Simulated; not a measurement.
A first try at a test of scalar relativity of FGaH2, SMILES [F][GaH2], using the program, Python API.

`x2c.py`:
```python
'''FGaH2 with and without the spin-free two-component Hamiltonian.'''

import dft as az
import numpy as np

mol = (
    az.Crystal.molecule()
    .atom('F', (-0.4841, -0.557, 1.3241))
    .atom('Ga', (-0.0759, 0.4117, -0.2022))
    .atom('H', (-0.9325, -0.5331, -1.2292))
    .atom('H', (1.548, 0.618, 0.0871))
)

base = mol.calculation().functional('hf').forces()
# a set contracted for a scalar-relativistic Hamiltonian goes with the relativistic run
sets = {'none': 'cc-pVTZ', 'scalar': 'cc-pVTZ-DK'}
found = {kind: base.basis(gaussian=basis).pseudopotentials(relativity=kind).run().report for kind, basis in sets.items()}
for kind, each in found.items():
    dipole = 4.803205 * np.linalg.norm(each['charge_distribution']['dipole_moment_e_ang'])
    print(f'{kind:7s} E = {each["free_energy_ev"]:.4f} eV  dipole {dipole:.3f} D  largest force component {np.abs(each["forces_ev_ang"]).max():.4f} eV/A')
print(f'relativity lowers the total energy by {found["none"]["total_energy"] - found["scalar"]["free_energy_ev"]:.3f} eV')
```

```console
$ python x2c.py
none    E = -55073.4983 eV  dipole 4.342 D  largest force component 3.8841 eV/A
scalar  E = -55590.5786 eV  dipole 4.312 D  largest force component 3.9454 eV/A
Traceback (most recent call last):
  File "x2c.py", line 21, in <module>
    print(f'relativity lowers the total energy by {found["none"]["total_energy"] - found["scalar"]["free_energy_ev"]:.3f} eV')
                                                   ~~~~~~~~~~~~~^^^^^^^^^^^^^^^^
KeyError: 'total_energy'
$ echo $?
1
```

What is wrong, and how is it mended?

The fault: the report has no such key (the free energy stands under free_energy_ev). The change:

```diff
--- before
+++ after
@@ -20,3 +20,3 @@
     print(f'{kind:7s} E = {each["free_energy_ev"]:.4f} eV  dipole {dipole:.3f} D  largest force component {np.abs(each["forces_ev_ang"]).max():.4f} eV/A')
-print(f'relativity lowers the total energy by {found["none"]["total_energy"] - found["scalar"]["free_energy_ev"]:.3f} eV')
+print(f'relativity lowers the total energy by {found["none"]["free_energy_ev"] - found["scalar"]["free_energy_ev"]:.3f} eV')
```

With that change:

```console
$ python x2c.py
none    E = -55073.4983 eV  dipole 4.342 D  largest force component 3.8841 eV/A
scalar  E = -55590.5786 eV  dipole 4.312 D  largest force component 3.9454 eV/A
relativity lowers the total energy by 517.080 eV
```

Total energies depend on the basis set; only differences at equal settings carry meaning. The geometry is a force-field or estimated start, not a minimum of this method. The basis set changes with the Hamiltonian (a set recontracted for scalar relativity), and most of the change in the total lies in the cores. It ran for 2.5 s on 1 thread of Arm Neoverse V1, with other jobs on the host, peak memory 0.23 GiB.
